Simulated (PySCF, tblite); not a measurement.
# CH12AsNSi3: geometry, infrared bands and NMR shifts

Aim: predict the infrared bands and NMR shifts of CH12AsNSi3 (`CN([SiH3])[SiH2][SiH2][AsH2]`).

Programs: tblite 0.8.0 and PySCF 2.14.0, with density-fitted response routines of our own. Each step states its level of theory. These are calculated values for one molecule in the gas phase, unless marked as measured. Atoms are numbered from 0 throughout.

## Step 1: The molecule as given

18 atoms, charge 0, multiplicity 1; geometry from: force field or distance geometry start.

Bonds of the start (Å): C0–N1 1.45, N1–Si2 1.80, N1–Si3 1.80, Si3–Si4 2.22, Si4–As5 2.31, C0–H6 1.12, C0–H7 1.11, C0–H8 1.11, Si2–H9 1.46, Si2–H10 1.48, Si2–H11 1.48, Si3–H12 1.47, Si3–H13 1.48, Si4–H14 1.46, Si4–H15 1.47, As5–H16 1.57, As5–H17 1.56.

## Step 2: Optimising the geometry with GFN2-xTB

Job settings and geometry (Å):

```
{"job": {"kind": "relax", "xc": "GFN2-xTB", "basis": "xTB"}, "charge": 0, "multiplicity": 1}
C     -1.495100     0.873300    -0.467200
N     -0.679000     0.192400     0.516900
Si    -1.722500    -0.722100     1.668700
Si     0.386200    -1.008600    -0.298800
Si     1.949600     0.034700    -1.481700
As     3.042500     1.562100    -0.132000
H     -2.170200     1.612100     0.033200
H     -2.120200     0.167400    -1.048800
H     -0.856500     1.451300    -1.163200
H     -0.909200    -1.406600     2.673800
H     -2.635000     0.218600     2.349500
H     -2.537500    -1.710500     0.929600
H     -0.417000    -1.883400    -1.158500
H      1.071800    -1.840700     0.718100
H      2.909400    -0.936300    -2.009500
H      1.311400     0.749700    -2.594600
H      3.167100     0.527400     1.036800
H      1.695200     2.125400     0.416000
```

Run with:

```bash
$ OMP_NUM_THREADS=1 python probes_run.py task.json out
```

This one command runs all jobs of the session in turn.

The log of the run:

```text
step      E/eV     max force
  0    -510.15209    2.000
  1    -510.27108    1.232
  2    -510.35463    0.584
  3    -510.38914    0.587
  4    -510.43611    0.565
  5    -510.47116    0.502
  6    -510.51249    0.574
  7    -510.53684    0.471
  8    -510.55715    0.408
  9    -510.57272    0.355
 10    -510.58902    0.357
 11    -510.60977    0.402
 12    -510.63373    0.343
 13    -510.65534    0.359
 14    -510.66874    0.248
 15    -510.67699    0.188
 16    -510.68426    0.195
 17    -510.69049    0.187
 18    -510.69657    0.174
 19    -510.70242    0.176
 20    -510.70725    0.179
 21    -510.71147    0.168
 22    -510.71536    0.172
 23    -510.71818    0.096
 24    -510.72000    0.088
 25    -510.72129    0.083
 26    -510.72239    0.107
 27    -510.72344    0.088
 28    -510.72429    0.065
 29    -510.72494    0.060
 30    -510.72560    0.062
 31    -510.72638    0.083
 32    -510.72715    0.072
 33    -510.72773    0.054
 34    -510.72811    0.044
 35    -510.72844    0.042
 36    -510.72884    0.055
 37    -510.72945    0.068
 38    -510.73034    0.079
 39    -510.73143    0.074
 40    -510.73235    0.056
 41    -510.73290    0.050
 42    -510.73327    0.044
 43    -510.73373    0.050
 44    -510.73435    0.051
 45    -510.73505    0.048
 46    -510.73557    0.038
 47    -510.73590    0.036
 48    -510.73619    0.034
 49    -510.73657    0.038
 50    -510.73702    0.048
 51    -510.73743    0.047
 52    -510.73774    0.038
 53    -510.73803    0.040
 54    -510.73838    0.047
 55    -510.73884    0.047
 56    -510.73936    0.070
 57    -510.73989    0.076
 58    -510.74035    0.055
 59    -510.74075    0.059
 60    -510.74115    0.051
 61    -510.74172    0.072
 62    -510.74256    0.095
 63    -510.74362    0.088
 64    -510.74450    0.057
 65    -510.74506    0.044
 66    -510.74546    0.056
 67    -510.74604    0.064
 68    -510.74690    0.074
 69    -510.74783    0.064
 70    -510.74866    0.068
 71    -510.74951    0.067
 72    -510.75046    0.079
 73    -510.75157    0.098
 74    -510.75256    0.087
 75    -510.75345    0.059
 76    -510.75408    0.050
 77    -510.75463    0.057
 78    -510.75518    0.055
 79    -510.75570    0.053
 80    -510.75615    0.049
 81    -510.75668    0.070
 82    -510.75719    0.061
 83    -510.75781    0.052
 84    -510.75805    0.049
 85    -510.75837    0.037
 86    -510.75860    0.033
 87    -510.75880    0.029
 88    -510.75894    0.032
 89    -510.75910    0.031
 90    -510.75928    0.031
 91    -510.75948    0.037
 92    -510.75970    0.036
 93    -510.75994    0.052
 94    -510.76020    0.050
 95    -510.76039    0.047
 96    -510.76057    0.029
 97    -510.76067    0.022
 98    -510.76078    0.021
 99    -510.76086    0.025
100    -510.76101    0.029
101    -510.76114    0.030
102    -510.76125    0.020
103    -510.76134    0.021
104    -510.76143    0.025
105    -510.76155    0.030
106    -510.76173    0.038
107    -510.76200    0.043
108    -510.76230    0.050
109    -510.76259    0.042
110    -510.76284    0.046
111    -510.76306    0.049
112    -510.76325    0.038
113    -510.76341    0.038
114    -510.76355    0.030
115    -510.76371    0.031
116    -510.76384    0.034
117    -510.76416    0.051
118    -510.76446    0.055
119    -510.76469    0.034
120    -510.76481    0.020
121    -510.76488    0.017
122    -510.76493    0.019
123    -510.76497    0.017
124    -510.76501    0.020
125    -510.76506    0.018
126    -510.76510    0.014
127    -510.76514    0.012
128    -510.76516    0.016
129    -510.76519    0.016
130    -510.76521    0.013
131    -510.76523    0.010
```

Relaxation path: (not every step is listed)

| step | energy from step 0 (eV) | largest force (eV/Å) |
| --- | --- | --- |
| 0 | 0.0000 | 2.0004 |
| 1 | -0.1190 | 1.2321 |
| 2 | -0.2025 | 0.5843 |
| 3 | -0.2371 | 0.5873 |
| 4 | -0.2840 | 0.5647 |
| 5 | -0.3191 | 0.5017 |
| 6 | -0.3604 | 0.5739 |
| 7 | -0.3847 | 0.4706 |
| 8 | -0.4051 | 0.4076 |
| 19 | -0.5503 | 0.1757 |
| 30 | -0.5735 | 0.0618 |
| 41 | -0.5808 | 0.0499 |
| 52 | -0.5856 | 0.0379 |
| 63 | -0.5915 | 0.0881 |
| 74 | -0.6005 | 0.0868 |
| 85 | -0.6063 | 0.0368 |
| 96 | -0.6085 | 0.0295 |
| 107 | -0.6099 | 0.0429 |
| 118 | -0.6124 | 0.0550 |
| 126 | -0.6130 | 0.0142 |
| 127 | -0.6130 | 0.0117 |
| 128 | -0.6131 | 0.0162 |
| 129 | -0.6131 | 0.0162 |
| 130 | -0.6131 | 0.0130 |
| 131 | -0.6131 | 0.0100 |

Close pairs (by a distance rule), those that changed most:

| bond | before (Å) | after (Å) | change (Å) |
| --- | --- | --- | --- |
| Si3–Si4 | 2.221 | 2.323 | +0.102 |
| N1–Si2 | 1.803 | 1.732 | -0.071 |
| As5–H16 | 1.566 | 1.500 | -0.066 |
| As5–H17 | 1.560 | 1.499 | -0.061 |
| N1–Si3 | 1.801 | 1.745 | -0.055 |
| Si4–As5 | 2.313 | 2.343 | +0.030 |
| C0–H6 | 1.119 | 1.089 | -0.030 |
| Si3–H13 | 1.482 | 1.465 | -0.017 |

The final coordinates are the input of the step that follows.

## Step 3: Vibrational analysis with GFN2-xTB

Job settings and geometry (Å):

```
{"job": {"kind": "ir", "xc": "GFN2-xTB", "basis": "xTB"}, "charge": 0, "multiplicity": 1}
C     -1.494272     0.708552    -0.587625
N     -0.890110    -0.323786     0.225704
Si    -1.589364    -0.573648     1.790656
Si     0.279364    -1.326606    -0.594823
Si     1.957497     0.087019    -1.356395
As     2.395886     1.942154     0.005834
H     -2.037069     1.419260     0.034033
H     -2.197339     0.285480    -1.311872
H     -0.729560     1.260057    -1.146335
H     -0.765651    -1.571443     2.459306
H     -1.548606     0.719847     2.483407
H     -2.984744    -1.018198     1.683936
H     -0.425191    -2.069413    -1.657740
H      0.700620    -2.305055     0.410534
H      3.212920    -0.658254    -1.568540
H      1.658401     0.615349    -2.706921
H      3.241012     1.131392     0.943375
H      1.207449     1.683612     0.881810
```

The log of the run:

```text
mode    cm-1     km/mol
  1     -32.9      1.09
  2      15.2      0.45
  3      42.5      0.61
  4      63.5      1.53
  5      79.3      0.18
  6     110.2      0.36
  7     143.2      0.72
  8     217.9      0.29
  9     232.5      5.91
 10     313.6      1.95
 11     323.7     13.94
 12     347.7     29.65
 13     410.8      9.13
 14     455.6      8.03
 15     536.0     12.67
 16     553.3     13.44
 17     561.9     10.43
 18     579.6      6.13
 19     590.6    467.12
 20     632.2     78.68
 21     667.0     52.20
 22     679.4    395.85
 23     712.6    125.44
 24     756.4    191.94
 25     778.8    135.71
 26     801.3    255.87
 27     818.3    563.58
 28     837.0    108.72
 29     942.3    257.33
 30    1013.1    145.78
 31    1094.4     10.79
 32    1149.3     79.66
 33    1184.1    133.26
 34    1432.9      1.35
 35    1494.2      1.04
 36    1507.4      0.59
 37    1919.8    563.43
 38    1930.2    517.01
 39    2090.4    286.01
 40    2118.2    422.53
 41    2134.5    351.33
 42    2197.7    447.35
 43    2214.1    185.21
 44    2220.0    307.19
 45    2310.9    330.62
 46    2897.9     73.48
 47    2927.1     49.45
 48    2999.0     28.70
```

The strongest bands and the atoms that carry them (share of the mass-weighted mode):

| cm⁻¹ | km/mol | atoms |
| --- | --- | --- |
| 591 | 467.1 | H17 25 %, H15 23 %, H14 22 %, H16 11 % |
| 679 | 395.9 | H17 43 %, H13 19 %, H12 17 % |
| 818 | 563.6 | H10 33 %, H11 28 %, H9 16 % |
| 1920 | 563.4 | H16 96 % |
| 1930 | 517.0 | H17 96 % |
| 2118 | 422.5 | H12 93 % |
| 2134 | 351.3 | H14 95 % |
| 2198 | 447.4 | H11 59 %, H10 36 % |

## Step 4: Nuclear shieldings: PBE0/pcSseg-1

Same as in step 3 but for these lines:

```diff
@@ -1,2 +1,2 @@
-{"job": {"kind": "ir", "xc": "GFN2-xTB", "basis": "xTB"}, "charge": 0, "multiplicity": 1}
+{"job": {"kind": "nmr", "xc": "PBE0", "basis": "pcSseg-1"}, "charge": 0, "multiplicity": 1}
 C     -1.494272     0.708552    -0.587625
```

Method: GIAO PBE0/pcSseg-1 NMR shielding, non-relativistic, gas phase.

The log of the run:

```text
coarse grid: 66536 points
cycle   1  E = -3203.3668518785  dE = -6.340e-01  |g| = 7.625e-01  |ddm| = 3.837e+00
cycle   2  E = -3203.3291604674  dE =  3.769e-02  |g| = 7.226e-01  |ddm| = 9.897e-01
cycle   3  E = -3203.4023322798  dE = -7.317e-02  |g| = 2.314e-01  |ddm| = 8.264e-01
cycle   4  E = -3203.4136881062  dE = -1.136e-02  |g| = 4.252e-02  |ddm| = 2.285e-01
cycle   5  E = -3203.4138884753  dE = -2.004e-04  |g| = 7.535e-03  |ddm| = 3.860e-02
cycle   6  E = -3203.4138985882  dE = -1.011e-05  |g| = 1.728e-03  |ddm| = 1.063e-02
cycle   7  E = -3203.4138994841  dE = -8.959e-07  |g| = 4.217e-04  |ddm| = 2.849e-03
final grid: 135520 points
cycle   8  E = -3203.4139373209  dE = -1.981e-07  |g| = 4.670e-04  |ddm| = 3.281e-03
cycle   9  E = -3203.4139373035  dE =  1.738e-08  |g| = 5.481e-04  |ddm| = 1.318e-03
cycle  10  E = -3203.4139373920  dE = -8.854e-08  |g| = 5.281e-05  |ddm| = 6.790e-04
cycle  11  E = -3203.4139373924  dE = -3.988e-10  |g| = 1.481e-05  |ddm| = 5.343e-05
converged SCF energy = -3203.4139373924

GIAO shielding tensors (ppm)
atom      isotropic    diamagn.    paramagn.     s11        s22        s33       span
  0 C      149.946     245.475     -95.529    127.702    137.088    185.048     57.346
  1 N      276.477     329.781     -53.304    257.721    269.604    302.105     44.384
  2 Si     389.892     880.731    -490.839    335.226    358.427    476.023    140.797
  3 Si     382.329     881.264    -498.935    315.504    364.415    467.068    151.564
  4 Si     451.451     880.910    -429.459    415.673    441.235    497.444     81.771
  5 As    2065.966    2879.683    -813.717   1928.675   2032.325   2236.897    308.222
  6 H       29.109      30.462      -1.354     25.072     26.605     35.649     10.577
  7 H       28.902      29.277      -0.374     24.270     25.945     36.493     12.223
  8 H       29.480      31.626      -2.146     23.902     30.917     33.621      9.719
  9 H       26.998      30.386      -3.388     23.240     25.841     31.914      8.674
 10 H       26.950      30.029      -3.079     22.590     26.143     32.117      9.528
 11 H       26.867      28.959      -2.092     22.895     24.406     33.299     10.404
 12 H       26.612      29.625      -3.013     22.114     25.009     32.712     10.598
 13 H       26.749      31.086      -4.337     22.820     25.810     31.619      8.799
 14 H       27.934      29.074      -1.140     23.700     25.535     34.568     10.869
 15 H       27.677      29.382      -1.706     23.612     25.294     34.124     10.512
 16 H       30.225      30.255      -0.030     22.979     24.114     43.583     20.605
 17 H       29.992      31.882      -1.891     21.076     25.887     43.012     21.936
```

Wall time 2.6 min (1 thread of Intel Xeon at 2.50GHz, shared host); peak memory 0.87 GiB.

Shifts follow as δ = σ(reference) − σ, with reference shieldings (ppm) from runs at the same level and on the same kind of geometry: 1H TMS 31.72, 13C TMS 186.9, 29Si TMS 349.2, 15N NH3 267.7, 75As AsH3 1989. The references are single molecules in the gas phase, so shifts against H2O, NH3, PH3, H3PO4 or CFCl3 are not on the usual liquid scales and can be off by tens of ppm. Shifts against hydride references such as AlH4− lie on their own scale. Atoms listed in one row are averaged.

| atoms | environment | σ (ppm) | δ (ppm) |
| --- | --- | --- | --- |
| C0 | methyl carbon bonded to N | 149.9 | 37.0 |
| H12, H13 | hydrogen on a silicon bonded to N, Si | 26.68 | 5.04 |
| H9, H10, H11 | hydrogen on a silicon bonded to N | 26.94 | 4.78 |
| H14, H15 | hydrogen on a silicon bonded to As, Si | 27.81 | 3.91 |
| H6, H7, H8 | hydrogen on a methyl carbon bonded to N | 29.16 | 2.55 |
| H16, H17 | hydrogen on an arsenic bonded to Si | 30.11 | 1.61 |
| N1 | nitrogen bonded to C, 2 Si | 276.5 | -8.7 |
| Si3 | silicon bonded to N, Si, 2 H | 382.3 | -33.2 |
| Si2 | silicon bonded to N, 3 H | 389.9 | -40.7 |
| Si4 | silicon bonded to As, Si, 2 H | 451.5 | -102.3 |
| As5 | arsenic bonded to Si, 2 H | 2066 | -77 |

Charges from the same density, by scheme (e):

| atoms | Mulliken | IAO | Hirshfeld | ESP fit |
| --- | --- | --- | --- | --- |
| C0 | -0.08 | -0.29 | -0.07 | -0.38 |
| N1 | -0.94 | -0.77 | -0.26 | -0.22 |
| Si2 | 0.63 | 0.75 | 0.34 | 0.46 |
| Si3 | 0.51 | 0.60 | 0.28 | 0.13 |
| Si4 | 0.16 | 0.19 | 0.16 | 0.20 |
| As5 | -0.33 | -0.02 | 0.05 | -0.19 |

Mayer bond orders: C0–N1 0.94, N1–Si2 0.93, N1–Si3 0.91, Si3–Si4 0.86, Si4–As5 0.93.

## Step 5: What came out

| quantity | value |
| --- | --- |
| strongest single infrared mode (GFN2-xTB) | 818 cm⁻¹, 564 km/mol |
| zero-point energy (GFN2-xTB) | 71.5 kcal/mol |
| 13C shifts against TMS (PBE0/pcSseg-1) | 37.0 ppm |
| 1H shifts against TMS (PBE0/pcSseg-1, means over atoms taken as alike) | 5.04, 4.78, 3.91, 2.55, 1.61 ppm |
| 15N shifts against NH3 (PBE0/pcSseg-1) | -8.7 ppm |
| 29Si shifts against TMS (PBE0/pcSseg-1) | -33.2, -40.7, -102.3 ppm |
| 75As shifts against AsH3 (PBE0/pcSseg-1) | -77 ppm |

**Reading.** Relaxing lowered the energy by 0.613 eV in 131 steps; the close pair that moved most is Si3–Si4, from 2.221 to 2.323 Å. The lowest mode is imaginary (33i cm⁻¹), so the xTB geometry is not a minimum. The strongest single mode, at 818 cm⁻¹, is carried by H10, H11, H9. GFN2-xTB is a fitted tight-binding method: band positions and strengths are rough. Its intensities can rank the bands wrongly. At PBE0/pcSseg-1: The largest span, 308 ppm, is at As5, where the paramagnetic term is -814 ppm. Spin-orbit coupling is left out, which matters for shieldings and couplings at and beside the heavy atoms.
